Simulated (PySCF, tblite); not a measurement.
**C₄H₂F₃GeN: geometry, infrared bands and NMR shifts**

Wanted: the infrared bands and NMR shifts of C₄H₂F₃GeN (`N#C[C]1([GeH2][F])C(F)=C1F`), by calculation.

Programs: tblite 0.8.0 and PySCF 2.14.0, with density-fitted response routines of our own. Each step states its level of theory. These are calculated values for one molecule in the gas phase, unless marked as measured. Atoms are numbered from 0 throughout.

### Step 1. Starting geometry

11 atoms, charge 0, multiplicity 1; geometry from: force field or distance geometry start.

Bonds of the start (Å): N0–C1 1.15, C1–C2 1.47, C2–Ge3 1.93, Ge3–F4 1.74, C2–C5 1.49, C5–F6 1.36, C5–C7 1.34, C7–F8 1.38, C7–C2 1.47, Ge3–H9 1.55, Ge3–H10 1.57.

### Step 2. Geometry optimisation with GFN2-xTB

Job settings and geometry (Å):

```
{"job": {"kind": "relax", "xc": "GFN2-xTB", "basis": "xTB"}, "charge": 0, "multiplicity": 1}
N      0.473800     2.763900    -0.868900
C      0.378000     1.663000    -0.540500
C      0.276400     0.271600    -0.088100
Ge    -1.486900    -0.486000    -0.267100
F     -1.484800    -2.215300    -0.034100
C      1.101000    -0.106600     1.088300
F      1.277500    -0.007600     2.433200
C      1.497800    -0.550300    -0.114300
F      2.468600    -1.309700    -0.729800
H     -2.004300    -0.139200    -1.685200
H     -2.491800     0.119000     0.780600
```

The run is started by

```console
$ OMP_NUM_THREADS=1 python probes_run.py task.json out
```

The driver reads the jobs from task.json and runs them one after another.

Log:

```text
step      E/eV     max force
  0    -775.21618    3.697
  1    -775.59103    2.606
  2    -775.46299    6.923
  3    -775.70760    0.426
  4    -775.72021    0.484
  5    -775.74772    1.197
  6    -775.77038    0.542
  7    -775.78682    0.315
  8    -775.79241    0.217
  9    -775.79501    0.158
 10    -775.79703    0.111
 11    -775.79896    0.125
 12    -775.80125    0.161
 13    -775.80349    0.172
 14    -775.80537    0.115
 15    -775.80700    0.113
 16    -775.80846    0.105
 17    -775.80970    0.108
 18    -775.81087    0.105
 19    -775.81210    0.105
 20    -775.81351    0.117
 21    -775.81496    0.108
 22    -775.81613    0.097
 23    -775.81692    0.078
 24    -775.81756    0.078
 25    -775.81831    0.086
 26    -775.81933    0.116
 27    -775.82059    0.127
 28    -775.82174    0.106
 29    -775.82249    0.061
 30    -775.82293    0.053
 31    -775.82321    0.059
 32    -775.82345    0.043
 33    -775.82364    0.033
 34    -775.82377    0.033
 35    -775.82387    0.027
 36    -775.82396    0.028
 37    -775.82406    0.030
 38    -775.82415    0.027
 39    -775.82421    0.021
 40    -775.82427    0.023
 41    -775.82432    0.023
 42    -775.82437    0.022
 43    -775.82442    0.017
 44    -775.82447    0.019
 45    -775.82453    0.028
 46    -775.82460    0.035
 47    -775.82466    0.027
 48    -775.82469    0.012
 49    -775.82470    0.009
```

The steps of the relaxation: (not every step is listed) (the energy doesn't fall at every step)

```
step  energy from step 0 (eV)  largest force (eV/Å)
   0                   0.0000                3.6975
   1                  -0.3749                2.6056
   2                  -0.2468                6.9234
   3                  -0.4914                0.4262
   4                  -0.5040                0.4836
   5                  -0.5315                1.1970
   6                  -0.5542                0.5423
   7                  -0.5706                0.3149
   8                  -0.5762                0.2168
  11                  -0.5828                0.1246
  14                  -0.5892                0.1155
  17                  -0.5935                0.1081
  20                  -0.5973                0.1169
  23                  -0.6007                0.0782
  26                  -0.6032                0.1162
  29                  -0.6063                0.0607
  32                  -0.6073                0.0427
  35                  -0.6077                0.0273
  38                  -0.6080                0.0271
  41                  -0.6081                0.0227
  44                  -0.6083                0.0190
  45                  -0.6083                0.0276
  46                  -0.6084                0.0350
  47                  -0.6085                0.0273
  48                  -0.6085                0.0116
  49                  -0.6085                0.0094
```

Close pairs (by a distance rule), those that changed most:

```
   bond  before (Å)  after (Å)  change (Å)
 C2–Ge3       1.927      2.004      +0.076
  C7–F8       1.378      1.306      -0.072
Ge3–H10       1.573      1.503      -0.070
  C2–C7       1.472      1.530      +0.058
  C5–C7       1.342      1.288      -0.054
  C5–F6       1.360      1.308      -0.052
 Ge3–H9       1.549      1.502      -0.047
  C2–C5       1.486      1.528      +0.042
```

The next job starts from the end point, and lists it.

### Step 3. Vibrational analysis with GFN2-xTB

Job settings and geometry (Å):

```
{"job": {"kind": "ir", "xc": "GFN2-xTB", "basis": "xTB"}, "charge": 0, "multiplicity": 1}
N      0.589896     2.777063    -0.888627
C      0.474928     1.705390    -0.503460
C      0.279228     0.371177    -0.040887
Ge    -1.561733    -0.373542    -0.307245
F     -1.254913    -2.063675    -0.004765
C      1.135735    -0.128755     1.121451
F      1.278392    -0.039231     2.418532
C      1.476182    -0.582547    -0.034731
F      2.236257    -1.298122    -0.819111
H     -2.078891    -0.342771    -1.717391
H     -2.569657    -0.022316     0.750271
```

Log:

```text
mode    cm-1     km/mol
  1      19.1      6.25
  2      79.5      4.33
  3      86.4      1.60
  4     105.1      4.33
  5     123.0      3.29
  6     177.7     23.27
  7     233.9     15.27
  8     321.7      2.32
  9     343.2      0.83
 10     359.2     16.30
 11     382.1      3.43
 12     458.3     40.28
 13     489.9    132.01
 14     540.6     20.02
 15     555.6      0.18
 16     608.2     26.66
 17     636.8    119.05
 18     694.6      2.29
 19     755.4    267.09
 20     817.8     41.46
 21     982.3     39.44
 22    1190.7     47.97
 23    1262.0    469.57
 24    1934.9    151.34
 25    2002.9    429.48
 26    2066.1    112.45
 27    2380.7    203.43
```

Which atoms move in the most intense modes:

```
cm⁻¹  km/mol                               atoms
 490   132.0                   F4 77 %, Ge3 21 %
 637   119.0                   H10 50 %, H9 41 %
 755   267.1                   H9 47 %, H10 46 %
1262   469.6  C5 34 %, C7 34 %, F8 16 %, F6 15 %
1935   151.3                   H10 51 %, H9 49 %
2003   429.5                   H9 50 %, H10 48 %
2066   112.5                    C7 48 %, C5 47 %
2381   203.4                    C1 60 %, N0 40 %
```

### Step 4. Shielding tensors: PBE0/pcSseg-1

The job, as its differences from that of step 3:

```diff
@@ -1,2 +1,2 @@
-{"job": {"kind": "ir", "xc": "GFN2-xTB", "basis": "xTB"}, "charge": 0, "multiplicity": 1}
+{"job": {"kind": "nmr", "xc": "PBE0", "basis": "pcSseg-1"}, "charge": 0, "multiplicity": 1}
 N      0.589896     2.777063    -0.888627
```

With the program's defaults for keys left out, this is: GIAO PBE0/pcSseg-1 NMR shielding, non-relativistic, gas phase.

Log:

```text
coarse grid: 54104 points
cycle   1  E = -2583.5591861101  dE =  9.388e-01  |g| = 1.208e+00  |ddm| = 3.566e+00
cycle   2  E = -2583.1397283140  dE =  4.195e-01  |g| = 1.932e+00  |ddm| = 2.205e+00
cycle   3  E = -2583.7074206974  dE = -5.677e-01  |g| = 4.040e-01  |ddm| = 1.739e+00
cycle   4  E = -2583.7344049417  dE = -2.698e-02  |g| = 1.488e-01  |ddm| = 3.720e-01
cycle   5  E = -2583.7381243886  dE = -3.719e-03  |g| = 5.643e-02  |ddm| = 1.344e-01
cycle   6  E = -2583.7386402338  dE = -5.158e-04  |g| = 6.499e-03  |ddm| = 3.814e-02
cycle   7  E = -2583.7386462589  dE = -6.025e-06  |g| = 2.222e-03  |ddm| = 7.653e-03
final grid: 114424 points
cycle   8  E = -2583.7385917724  dE =  1.239e-06  |g| = 3.288e-03  |ddm| = 5.810e-03
cycle   9  E = -2583.7385881619  dE =  3.611e-06  |g| = 5.250e-03  |ddm| = 8.433e-03
cycle  10  E = -2583.7385940371  dE = -5.875e-06  |g| = 6.810e-04  |ddm| = 5.201e-03
cycle  11  E = -2583.7385941330  dE = -9.590e-08  |g| = 9.752e-05  |ddm| = 5.593e-04
cycle  12  E = -2583.7385941348  dE = -1.792e-09  |g| = 2.033e-05  |ddm| = 8.038e-05
cycle  13  E = -2583.7385941349  dE = -5.730e-11  |g| = 7.021e-06  |ddm| = 2.166e-05
converged SCF energy = -2583.7385941349

GIAO shielding tensors (ppm)
atom      isotropic    diamagn.    paramagn.     s11        s22        s33       span
  0 N      -29.394     339.906    -369.300   -198.574   -187.982    298.373    496.946
  1 C       64.239     259.329    -195.090    -54.939    -44.831    292.488    347.427
  2 C      148.663     252.819    -104.156    124.262    138.094    183.633     59.371
  3 Ge    1345.350    2752.957   -1407.607   1228.926   1319.102   1488.022    259.096
  4 F      419.520     475.876     -56.357    367.195    421.169    470.196    103.001
  5 C       79.713     251.439    -171.725     -7.772     82.330    164.582    172.354
  6 F      342.590     469.812    -127.222    236.354    344.458    446.960    210.606
  7 C       76.862     251.067    -174.206    -10.319     82.371    158.533    168.851
  8 F      339.184     469.779    -130.596    231.923    339.414    446.213    214.290
  9 H       26.034      27.138      -1.104     19.853     21.205     37.042     17.188
 10 H       26.079      27.169      -1.090     19.949     21.121     37.166     17.217
```

It took 25 s on 1 thread of Arm Neoverse V2, shared host; peak memory 0.82 GiB.

The references, computed at this level on geometries of the same kind, shield at (ppm): 1H TMS 31.72, 13C TMS 186.9, 19F CFCl3 170.9, 15N NH3 267.7, 73Ge GeMe4 1331. Their shielding less the atom's gives the shift. The references are single molecules in the gas phase, so shifts against H2O, NH3, PH3, H3PO4 or CFCl3 are not on the usual liquid scales and can be off by tens of ppm. Atoms listed in one row are averaged.

```
  atoms                             environment  σ (ppm)  δ (ppm)
     C1                          nitrile carbon     64.2    122.7
 C5, C7         fully substituted alkene carbon     78.3    108.6
     C2              three-membered-ring carbon    148.7     38.3
H9, H10  hydrogen on a germanium bonded to C, F    26.06     5.66
     N0                        nitrile nitrogen    -29.4    297.1
    Ge3           germanium bonded to C, F, 2 H     1345      -14
 F6, F8                        vinylic fluorine    340.9   -169.9
     F4                   fluorine bonded to Ge    419.5   -248.6
```

The run also stored atomic charges by several schemes (e):

```
 atoms  Mulliken    IAO  Hirshfeld  ESP fit
    N0     -0.23  -0.23      -0.21    -0.45
    C1      0.23   0.11       0.05     0.36
    C2     -0.72  -0.27      -0.06    -0.22
   Ge3      0.90   0.94       0.45     0.59
    F4     -0.50  -0.54      -0.26    -0.35
C5, C7      0.35   0.27       0.09     0.16
F6, F8     -0.19  -0.19      -0.03    -0.08
```

Mayer bond orders: N0–C1 3.05, C1–C2 0.92, C2–Ge3 0.71, Ge3–F4 0.79, C2–C5 0.91, C5–F6 1.06, C5–C7 1.72, C7–F8 1.06, C7–C2 0.90.

Ring of atoms C2, C5, C7: NICS(0) -35.1, NICS(1) -4.2, NICS(1)zz -7.4 ppm (means of both faces; NICS(1) differs between them: -5.5 and -3.0).

### Step 5. Results

```
                                                                 quantity                   value
                                strongest single infrared mode (GFN2-xTB)   1262 cm⁻¹, 470 km/mol
                                             zero-point energy (GFN2-xTB)           28.0 kcal/mol
  13C shifts against TMS (PBE0/pcSseg-1, means over atoms taken as alike)  122.7, 108.6, 38.3 ppm
   1H shifts against TMS (PBE0/pcSseg-1, means over atoms taken as alike)                5.66 ppm
                                   15N shifts against NH3 (PBE0/pcSseg-1)               297.1 ppm
                                73Ge shifts against GeMe4 (PBE0/pcSseg-1)                 -14 ppm
19F shifts against CFCl3 (PBE0/pcSseg-1, means over atoms taken as alike)      -169.9, -248.6 ppm
```

What this shows: Relaxing lowered the energy by 0.609 eV in 49 steps; the close pair that moved most is C2–Ge3, from 1.927 to 2.004 Å. All 27 modes are real, so the xTB geometry is a minimum. The strongest single mode, at 1262 cm⁻¹, is carried by C5, C7, F8, F6. GFN2-xTB is a fitted tight-binding method: band positions and strengths are rough. Its intensities can rank the bands wrongly. C1 (nitrile carbon) lies farthest downfield among carbon, at 122.7 ppm; this is the usual window of a C≡N carbon, which has no attached hydrogen. At PBE0/pcSseg-1: The largest span, 497 ppm, is at N0, where the paramagnetic term is -369 ppm. Spin-orbit coupling is left out, which matters for shieldings and couplings at and beside the heavy atoms.
